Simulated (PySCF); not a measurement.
# C2H9BClP (SMILES [PH3+][BH2-]CCCl) at 5 levels

Wanted: a comparison of 5 runs (HF/STO-3G, HF/def2-SVP, TPSS/3-21G, PBE0/6-31G*, B3LYP/6-31G*) of C2H9BClP. The job is set up through a Python script.

The results are computed with PySCF 2.14.0.

### Step 1. The molecule

C2H9BClP: 14 atoms, total charge 0, spin state singlet. As SMILES, `[PH3+][BH2-]CCCl`. The coordinates come from a GFN2-xTB relaxation. This is one conformer, not always the lowest.

Bond lengths: P1–B2 1.932 Å, B2–C3 1.638 Å, C3–C4 1.512 Å, C4–Cl5 1.797 Å, P1–H6 1.385 Å, P1–H7 1.383 Å, P1–H8 1.383 Å, B2–H9 1.191 Å, B2–H10 1.193 Å, C3–H11 1.094 Å, C3–H12 1.091 Å, C4–H13 1.094 Å, C4–H14 1.089 Å. Some angles: P1–B2–C3 107.4°, B2–C3–C4 112.4°, C3–C4–Cl5 112.2°, P1–B2–H9 105.3°, P1–B2–H10 102.6°, C3–B2–H9 114.7°, C3–B2–H10 112.7°, B2–P1–H6 123.8°, B2–P1–H7 118.6°, B2–P1–H8 117.9°.

### Step 2. Energy and forces at HF/STO-3G (run 1)

job.py

```python
from pyscf import gto

molecule = gto.M(
    atom='''
P       -0.509340      -1.175390       1.299610
B        0.979340      -0.123190       0.658320
C        0.671980       0.260710      -0.903930
C       -0.489960       1.218220      -1.043230
Cl      -0.882750       1.565050      -2.762610
H       -1.787410      -0.672730       1.476240
H       -0.870380      -2.309860       0.595460
H       -0.393910      -1.767040       2.544040
H        1.046760       0.809330       1.396830
H        1.899590      -0.873960       0.775470
H        0.460570      -0.636710      -1.493270
H        1.556480       0.718680      -1.349150
H       -1.406710       0.805480      -0.611220
H       -0.274270       2.181430      -0.582540
''',
    basis='sto-3g',
    charge=0,
    spin=0,
    max_memory=1860,
    verbose=4,
)

calc0 = molecule.RHF()
calc0.conv_tol = 1e-10
calc0.kernel()
if not calc0.converged:
    calc0 = calc0.newton().run(calc0.mo_coeff, calc0.mo_occ)

e_tot = calc0.e_tot
print('E(%s) = %.9f' % ('HF', e_tot))
grad = calc0.nuc_grad_method().kernel()
calc0.analyze()
```

Run with:

```console
$ OMP_NUM_THREADS=1 python job.py
```

The program printed:

```text
PySCF version 2.14.0

[... 82 lines left out ...]
One-electron Energy =                -1771.110756447799758
[... 10 lines left out ...]
MO #6   energy= -7.77207085262481  occ= 2
[... 8 lines left out ...]
MO #15  energy= -0.932556747216327 occ= 2
[... 8 lines left out ...]
MO #24  energy= -0.467971563238842 occ= 2
[... 8 lines left out ...]
MO #33  energy= 0.453776955960789  occ= 0
[... 8 lines left out ...]
MO #42  energy= 0.859703964106486  occ= 0
[... 59 lines left out ...]
Dipole moment(X, Y, Z, Debye): -3.04819, -3.75722,  4.67021
```

Wall time 3.3 s (1 thread of Intel Xeon 6975P-C (Granite Rapids), shared host); peak memory 0.12 GiB.

### Step 3. Energy and gradient at HF/def2-SVP (run 2)

input.py

```python
import pyscf.grad
from pyscf import gto, scf

molecule = gto.M(
    atom='''
P   -0.509340  -1.175390   1.299610
B    0.979340  -0.123190   0.658320
C    0.671980   0.260710  -0.903930
C   -0.489960   1.218220  -1.043230
Cl  -0.882750   1.565050  -2.762610
H   -1.787410  -0.672730   1.476240
H   -0.870380  -2.309860   0.595460
H   -0.393910  -1.767040   2.544040
H    1.046760   0.809330   1.396830
H    1.899590  -0.873960   0.775470
H    0.460570  -0.636710  -1.493270
H    1.556480   0.718680  -1.349150
H   -1.406710   0.805480  -0.611220
H   -0.274270   2.181430  -0.582540
''',
    charge=0,
    verbose=3,
    basis='def2-svp',
    max_memory=1860,
)

hf = scf.RHF(molecule)
hf.conv_tol = 1e-10
hf.kernel()
if not hf.converged:
    hf = hf.newton().run(hf.mo_coeff, hf.mo_occ)

energy = hf.e_tot
print('E = %.10f Eh' % energy)
grad = hf.Gradients().kernel()
hf.analyze()
```

Run with:

```console
$ OMP_NUM_THREADS=1 python input.py
```

The program printed:

```text
converged SCF energy = -905.538897331201
[... 27 lines left out ...]
MO #18  energy= -0.689947929160043 occ= 2
[... 20 lines left out ...]
MO #39  energy= 0.294062831661305  occ= 0
[... 20 lines left out ...]
MO #60  energy= 0.888076614181986  occ= 0
[... 20 lines left out ...]
MO #81  energy= 1.38441911185094   occ= 0
[... 20 lines left out ...]
MO #102 energy= 2.17141018587608   occ= 0
[... 20 lines left out ...]
MO #123 energy= 3.42043649562495   occ= 0
[... 15 lines left out ...]
Dipole moment(X, Y, Z, Debye): -2.41037, -3.06985,  3.82650
```

Wall time 13 s (1 thread of Intel Xeon 6975P-C (Granite Rapids), shared host); peak memory 0.33 GiB.

Run 3 isn't shown in full; the table further down has it.

### Step 4. Energy and forces at PBE0/6-31G(d) (spherical functions) (run 4)

geometry.xyz

```xyz
14
C2H9BClP
P     -0.509340    -1.175390     1.299610
B      0.979340    -0.123190     0.658320
C      0.671980     0.260710    -0.903930
C     -0.489960     1.218220    -1.043230
Cl    -0.882750     1.565050    -2.762610
H     -1.787410    -0.672730     1.476240
H     -0.870380    -2.309860     0.595460
H     -0.393910    -1.767040     2.544040
H      1.046760     0.809330     1.396830
H      1.899590    -0.873960     0.775470
H      0.460570    -0.636710    -1.493270
H      1.556480     0.718680    -1.349150
H     -1.406710     0.805480    -0.611220
H     -0.274270     2.181430    -0.582540
```

calc.py

```python
import pyscf.grad
from pyscf import gto, dft

system = gto.M(
    atom='geometry.xyz',
    verbose=4,
    max_memory=1860,
    basis='6-31g*',
)

mf = dft.RKS(system, xc='pbe0')
mf.grids.level = 5
mf.conv_tol = 1e-10
mf.kernel()
if not mf.converged:
    mf = mf.newton().run(mf.mo_coeff, mf.mo_occ)

e_tot = mf.e_tot
print('E = %.10f Eh' % e_tot)
grad = mf.Gradients().kernel()
dip = mf.dip_moment()
pop, q = mf.mulliken_pop()
```

Run with:

```console
$ OMP_NUM_THREADS=1 python calc.py
```

The program printed:

```text
PySCF version 2.14.0

[... 81 lines left out ...]
converged SCF energy = -907.546354897123
[... 13 lines left out ...]
Dipole moment(X, Y, Z, Debye): -2.07488, -2.96190,  3.69504
[... 111 lines left out ...]
charge of   13H =      0.22516
```

Wall time 42 s (1 thread of Intel Xeon 6975P-C (Granite Rapids), shared host); peak memory 0.96 GiB.

### Step 5. Energy and forces at B3LYP/6-31G(d) (Cartesian functions) (run 5)

job.py

```python
import pyscf.grad
from pyscf import gto, dft

mol = gto.Mole()
mol.atom = '''
P       -0.509340      -1.175390       1.299610
B        0.979340      -0.123190       0.658320
C        0.671980       0.260710      -0.903930
C       -0.489960       1.218220      -1.043230
Cl      -0.882750       1.565050      -2.762610
H       -1.787410      -0.672730       1.476240
H       -0.870380      -2.309860       0.595460
H       -0.393910      -1.767040       2.544040
H        1.046760       0.809330       1.396830
H        1.899590      -0.873960       0.775470
H        0.460570      -0.636710      -1.493270
H        1.556480       0.718680      -1.349150
H       -1.406710       0.805480      -0.611220
H       -0.274270       2.181430      -0.582540
'''
mol.spin = 0
mol.basis = '6-31g*'
mol.cart = True
mol.verbose = 4
mol.max_memory = 1860
mol.build()

mf = dft.RKS(mol, xc='b3lyp')
mf.grids.level = 5
mf.conv_tol = 1e-10
mf.kernel()
if not mf.converged:
    mf = mf.newton().run(mf.mo_coeff, mf.mo_occ)

etot = mf.e_tot
print(f'total energy: {etot:.8f} hartree')
grad = mf.Gradients().kernel()
mf.analyze()
```

Run with:

```console
$ OMP_NUM_THREADS=1 python job.py
```

The program printed:

```text
PySCF version 2.14.0

[... 113 lines left out ...]
MO #6   energy= -7.19413849916256  occ= 2
[... 18 lines left out ...]
MO #25  energy= -0.318501778016019 occ= 2
[... 18 lines left out ...]
MO #44  energy= 0.282538242512642  occ= 0
[... 18 lines left out ...]
MO #63  energy= 0.812901453212194  occ= 0
[... 18 lines left out ...]
MO #82  energy= 1.44144825506195   occ= 0
[... 18 lines left out ...]
MO #101 energy= 4.43460862239287   occ= 0
[... 118 lines left out ...]
Dipole moment(X, Y, Z, Debye): -2.04837, -2.91260,  3.65376
```

Run time: 40 s. Hardware: 1 thread of Intel Xeon 6975P-C (Granite Rapids), shared host; peak memory 1 GiB.

### Step 6. All runs side by side

```
run                               level  integration grid  Cartesian functions  energy (Eh)  dipole moment (D)  HOMO energy (eV)  LUMO energy (eV)  wall time
  1                           HF/STO-3G                 –                   no  -895.917631               6.72             -9.12             10.62      3.3 s
  2                         HF/def2-SVP                 –                   no  -905.538897               5.47            -10.81              3.76       13 s
  3                          TPSS/3-21G                 5                   no  -903.521405               5.49             -6.37             -0.19       36 s
  4   PBE0/6-31G* (spherical functions)                 5                   no  -907.546355               5.17             -7.62              0.34       42 s
  5  B3LYP/6-31G* (Cartesian functions)                 5                  yes  -908.011412               5.10             -7.32              0.16       40 s
```

### Step 7. Outcome

| quantity | value |
| --- | --- |
| run 5: total energy | -908.01141 Eh |
| run 5: dipole moment | 5.10 D |
| run 5: HOMO energy | -7.32 eV |
| run 5: LUMO energy | 0.16 eV |
| run 5: HOMO–LUMO gap | 7.48 eV |
| run 5: largest force on an atom | 0.971 eV/Å |

**Reading.** The dipole moment (its size) runs from 5.10 D (B3LYP/6-31G*) to 6.72 D (HF/STO-3G). The two ends differ in method and basis. The HOMO–LUMO gap runs from 6.19 eV (TPSS/3-21G) to 19.75 eV (HF/STO-3G). Totals of different functionals can't be ranked against each other. In run 1 the basis is minimal, so the values are rough. All runs together took 2.2 min, the longest 42 s.
